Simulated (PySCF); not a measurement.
**C₆H₈BNO: runs on many settings**

Which settings matter for C₆H₈BNO (`CB1C=CC=CN1C=O`)?

Programs: PySCF 2.14.0, with density-fitted response routines of our own. Each step states its level of theory. These are calculated values for one molecule, in the gas phase or a continuum, unless marked as measured. Atoms count from 0, in the outputs and in this text.

## Step 1: The starting structure

17 atoms, charge 0, multiplicity 1; geometry from: GFN2-xTB.

Bonds of the start (Å): C0–B1 1.59, B1–C2 1.52, C2–C3 1.36, C3–C4 1.42, C4–C5 1.35, C5–N6 1.38, N6–C7 1.38, C7–O8 1.20, N6–B1 1.45, C0–H9 1.09, C0–H10 1.09, C0–H11 1.09, C2–H12 1.08, C3–H13 1.08, C4–H14 1.08, C5–H15 1.08, C7–H16 1.10.

## Step 2: Shielding tensors: PBE0/pcSseg-1

What the job is given:

```
{"job": {"kind": "nmr", "xc": "PBE0", "basis": "pcSseg-1"}, "charge": 0, "multiplicity": 1}
C     -1.914322     1.056709     0.581905
B     -0.453045     0.545049     0.239810
C      0.793947     1.404108     0.395169
C      2.016247     0.901084     0.082680
C      2.145860    -0.430926    -0.393153
C      1.063314    -1.222273    -0.543991
N     -0.211077    -0.795208    -0.251780
C     -1.222105    -1.719002    -0.457186
O     -1.065538    -2.839031    -0.862396
H     -2.389112     0.459234     1.359017
H     -2.573993     1.027567    -0.284306
H     -1.902918     2.084415     0.936116
H      0.744759     2.424088     0.753429
H      2.918636     1.490750     0.183991
H      3.122157    -0.818175    -0.638097
H      1.133532    -2.239560    -0.904563
H     -2.213338    -1.316800    -0.206555
```

With the program's defaults for keys left out, this is: GIAO PBE0/pcSseg-1 NMR shielding, non-relativistic, gas phase.

On the command line:

```bash
$ OMP_NUM_THREADS=1 python probes_run.py task.json out
```

One launch serves the whole session: the jobs run in the order shown.

Log:

```text
coarse grid: 14712 points
cycle   1  E = -387.6036298312  dE =  1.610e+00  |g| = 8.805e-01  |ddm| = 3.810e+00
cycle   2  E = -387.1432362291  dE =  4.604e-01  |g| = 1.767e+00  |ddm| = 2.069e+00
cycle   3  E = -387.7592243900  dE = -6.160e-01  |g| = 2.125e-01  |ddm| = 1.538e+00
cycle   4  E = -387.7688530649  dE = -9.629e-03  |g| = 7.751e-02  |ddm| = 2.357e-01
cycle   5  E = -387.7700062018  dE = -1.153e-03  |g| = 3.006e-02  |ddm| = 7.815e-02
cycle   6  E = -387.7702367347  dE = -2.305e-04  |g| = 6.769e-03  |ddm| = 2.883e-02
cycle   7  E = -387.7702470714  dE = -1.034e-05  |g| = 2.275e-03  |ddm| = 6.405e-03
cycle   8  E = -387.7702481696  dE = -1.098e-06  |g| = 5.277e-04  |ddm| = 1.937e-03
final grid: 143632 points
cycle   9  E = -387.8298753784  dE = -2.946e-05  |g| = 1.265e-02  |ddm| = 3.812e-02
cycle  10  E = -387.8298041896  dE =  7.119e-05  |g| = 2.316e-02  |ddm| = 2.564e-02
cycle  11  E = -387.8299074943  dE = -1.033e-04  |g| = 3.064e-03  |ddm| = 1.759e-02
cycle  12  E = -387.8299094940  dE = -2.000e-06  |g| = 2.816e-04  |ddm| = 2.234e-03
cycle  13  E = -387.8299095036  dE = -9.548e-09  |g| = 2.129e-04  |ddm| = 4.822e-04
cycle  14  E = -387.8299095153  dE = -1.176e-08  |g| = 4.531e-05  |ddm| = 2.093e-04
cycle  15  E = -387.8299095158  dE = -4.570e-10  |g| = 1.200e-05  |ddm| = 3.844e-05
converged SCF energy = -387.8299095158

GIAO shielding tensors (ppm)
atom      isotropic    diamagn.    paramagn.     s11        s22        s33       span
  0 C      185.379     253.906     -68.527    179.994    187.141    189.003      9.009
  1 B       62.110     192.255    -130.145     10.116     56.332    119.883    109.766
  2 C       45.893     260.429    -214.536    -78.267     40.048    175.897    254.164
  3 C       32.643     254.108    -221.465    -93.052     20.007    170.972    264.024
  4 C       67.560     255.989    -188.429    -35.243     69.665    168.258    203.501
  5 C       52.360     250.709    -198.350    -51.767     43.600    165.246    217.014
  6 N       45.213     331.253    -286.041    -48.663    -29.830    214.131    262.794
  7 C       15.633     245.670    -230.037    -87.332     46.770     87.461    174.793
  8 O     -176.921     399.005    -575.926   -595.597   -305.870    370.704    966.301
  9 H       30.804      30.984      -0.179     26.079     29.293     37.041     10.961
 10 H       30.804      30.986      -0.181     26.080     29.294     37.038     10.958
 11 H       30.660      30.791      -0.131     25.932     29.061     36.986     11.054
 12 H       24.397      32.335      -7.938     21.465     22.972     28.754      7.289
 13 H       23.830      30.301      -6.471     21.507     22.812     27.171      5.663
 14 H       25.025      30.462      -5.437     22.003     25.573     27.500      5.497
 15 H       23.241      31.446      -8.205     18.181     23.935     27.607      9.425
 16 H       22.374      29.150      -6.776     16.779     22.564     27.778     10.999
```

It took 31 s on 1 thread of Arm Neoverse V1, shared host; peak memory 0.84 GiB.

The references, computed at this level on geometries of the same kind, shield at (ppm): ¹H TMS 31.72, ¹³C TMS 186.9, ¹⁵N NH3 267.7, ¹⁷O H2O 336.1, ¹¹B BF3·OEt2 100.1. Their shielding less the atom's gives the shift. The references are single molecules in the gas phase, so shifts against H2O, NH3, PH3, H3PO4 or CFCl3 are not on the usual liquid scales and can be off by tens of ppm. Atoms listed in one row are averaged.

| atoms | environment | σ (ppm) | δ (ppm) | δ scaled to CDCl3 |
| --- | --- | --- | --- | --- |
| C7 | amide carbonyl carbon | 15.6 | 171.3 | 165.3 |
| C3 | alkene CH | 32.6 | 154.3 | 148.7 |
| C2 | alkene CH | 45.9 | 141.0 | 135.7 |
| C5 | alkene carbon bearing nitrogen | 52.4 | 134.6 | 129.4 |
| C4 | β carbon of an enol-ether or enamine type C=C | 67.6 | 119.4 | 114.6 |
| C0 | methyl carbon bonded to B | 185.4 | 1.5 | -0.4 |
| H16 | hydrogen on an amide carbonyl carbon | 22.37 | 9.34 | 8.91 |
| H15 | hydrogen on an alkene carbon bearing nitrogen | 23.24 | 8.48 | 8.10 |
| H13 | hydrogen on an alkene CH | 23.83 | 7.89 | 7.54 |
| H12 | hydrogen on an alkene CH | 24.40 | 7.32 | 7.01 |
| H14 | hydrogen on a β carbon of an enol-ether or enamine type C=C | 25.02 | 6.69 | 6.41 |
| H9, H10, H11 | hydrogen on a methyl carbon bonded to B | 30.76 | 0.96 | 1.01 |
| B1 | boron bonded to 2 C, N, in a 6-membered ring | 62.1 | 38.0 | – |
| N6 | amide-type nitrogen | 45.2 | 222.5 | – |
| O8 | amide-type carbonyl oxygen | -176.9 | 513.0 | – |

The scaled column applies a straight-line fit of computed shieldings to shifts measured in CDCl3 (root-mean-square error 0.16 ppm for H, 1.9 ppm for C).

The run also stored atomic charges by several schemes (e):

| atoms | Mulliken | IAO | Hirshfeld | ESP fit |
| --- | --- | --- | --- | --- |
| C0 | -0.56 | -0.58 | -0.20 | -0.66 |
| B1 | 0.61 | 0.23 | 0.15 | 0.47 |
| C2 | -0.36 | -0.29 | -0.14 | -0.52 |
| C3 | -0.06 | -0.09 | -0.02 | 0.07 |
| C4 | -0.15 | -0.20 | -0.07 | -0.32 |
| C5 | 0.14 | -0.03 | 0.02 | -0.09 |
| N6 | -0.60 | -0.18 | -0.06 | -0.03 |
| C7 | 0.43 | 0.33 | 0.17 | 0.37 |
| O8 | -0.38 | -0.42 | -0.23 | -0.45 |

Mayer bond orders: C0–B1 1.03, B1–C2 1.08, C2–C3 1.71, C3–C4 1.23, C4–C5 1.69, C5–N6 1.08, N6–C7 1.03, C7–O8 1.98, N6–B1 1.00.

Ring of atoms B1, C2, C3, C4, C5, N6: NICS(0) -3.0, NICS(1) -6.1, NICS(1)zz -13.8 ppm (means of both faces).

## Step 3: TDDFT and polarisability: PBE0/def2-SVPD

Settings changed since step 2:

```diff
@@ -1,2 +1,2 @@
-{"job": {"kind": "nmr", "xc": "PBE0", "basis": "pcSseg-1"}, "charge": 0, "multiplicity": 1}
+{"job": {"kind": "uv", "xc": "PBE0", "basis": "def2-SVPD", "nstates": 6, "ntriplets": 2}, "charge": 0, "multiplicity": 1}
 C     -1.914322     1.056709     0.581905
```

With the program's defaults for keys left out, this is: TDDFT PBE0/def2-SVPD, vertical, gas phase, core orbitals frozen in the response.

Log:

```text
coarse grid: 14712 points
cycle   1  E = -387.3924707966  dE =  1.530e+00  |g| = 8.495e-01  |ddm| = 1.182e+01
cycle   2  E = -386.9348999043  dE =  4.576e-01  |g| = 1.734e+00  |ddm| = 4.786e+00
cycle   3  E = -387.5433039656  dE = -6.084e-01  |g| = 2.041e-01  |ddm| = 3.011e+00
cycle   4  E = -387.5523857859  dE = -9.082e-03  |g| = 7.683e-02  |ddm| = 7.120e-01
cycle   5  E = -387.5535808168  dE = -1.195e-03  |g| = 2.932e-02  |ddm| = 2.023e-01
cycle   6  E = -387.5538087608  dE = -2.279e-04  |g| = 6.206e-03  |ddm| = 8.835e-02
cycle   7  E = -387.5538174849  dE = -8.724e-06  |g| = 2.188e-03  |ddm| = 1.840e-02
final grid: 143632 points
cycle   8  E = -387.6124903755  dE = -2.953e-05  |g| = 1.320e-02  |ddm| = 3.157e-01
cycle   9  E = -387.6124017339  dE =  8.864e-05  |g| = 2.483e-02  |ddm| = 8.310e-02
cycle  10  E = -387.6125269132  dE = -1.252e-04  |g| = 2.891e-03  |ddm| = 4.118e-02
cycle  11  E = -387.6125287754  dE = -1.862e-06  |g| = 3.485e-04  |ddm| = 7.402e-03
cycle  12  E = -387.6125287970  dE = -2.158e-08  |g| = 2.040e-04  |ddm| = 1.799e-03
cycle  13  E = -387.6125288077  dE = -1.071e-08  |g| = 5.384e-05  |ddm| = 6.816e-04
cycle  14  E = -387.6125288084  dE = -6.515e-10  |g| = 1.629e-05  |ddm| = 1.808e-04
converged SCF energy = -387.6125288084

Static polarisability (au): isotropic 94.101, principal 57.241 108.648 116.415

Singlet excitations
state   eV       nm        f      main configurations
  1   4.2320    293.0   0.12063   H->L 0.97
  2   4.5317    273.6   0.00028   H-1->L 0.92
  3   5.8091    213.4   0.03844   H-2->L 0.66, H->L+1 0.21, H->L+2 0.09
  4   5.8112    213.4   0.00207   H-3->L 0.92
  5   6.3615    194.9   0.00178   H->L+3 0.85, H-4->L 0.10
  6   6.3806    194.3   0.04524   H->L+2 0.82, H->L+1 0.09

Triplet excitations (Tamm-Dancoff, eV): 2.8828 4.0837
```

Run time: 57 s. Hardware: 1 thread of Arm Neoverse V1, shared host; peak memory 0.95 GiB.

Frontier orbitals and where they lie:

| orbital | eV | atoms |
| --- | --- | --- |
| HOMO−3 | -9.28 | B1 22 %, C0 19 %, C2 19 % |
| HOMO−2 | -8.74 | C3 25 %, N6 20 %, C2 15 % |
| HOMO−1 | -8.24 | O8 62 %, C7 12 %, N6 7 % |
| HOMO | -6.97 | C2 22 %, C5 20 %, C4 20 % |
| LUMO | -2.00 | C3 16 %, C7 15 %, O8 13 % |
| LUMO+1 | 0.15 | B1 20 %, C4 18 %, C5 15 % |
| LUMO+2 | 0.30 | C7 25 %, O8 19 %, N6 15 % |

With each of the 6 states as a Gaussian band of 0.4 eV half-width at 1/e, the curve within the window shown has maxima at 293 nm (ε 4,900), 198 nm (ε 2,200) L/(mol cm). Beyond the last state computed it falls off for lack of states. The curve at chosen wavelengths:

| nm | ε (L/mol/cm) |
| --- | --- |
| 186 | 1096 |
| 192 | 1912 |
| 198 | 2200 |
| 205 | 2112 |
| 211 | 1997 |
| 217 | 1698 |
| 223 | 1179 |
| 229 | 656 |
| 236 | 261 |
| 242 | 126 |
| 248 | 146 |
| 254 | 342 |
| 260 | 777 |
| 267 | 1643 |
| 273 | 2624 |
| 279 | 3636 |
| 285 | 4442 |
| 291 | 4855 |
| 298 | 4759 |
| 304 | 4262 |
| 310 | 3540 |
| 316 | 2749 |
| 322 | 2013 |
| 329 | 1311 |
| 335 | 864 |
| 341 | 548 |

Further results of this job:

```
           property  computed
  dipole moment (D)      2.14
polarisability (Å³)     13.94
 HOMO–LUMO gap (eV)      4.97
      −ε(HOMO) (eV)      6.97
```

(Continued in part 2 of 2.)
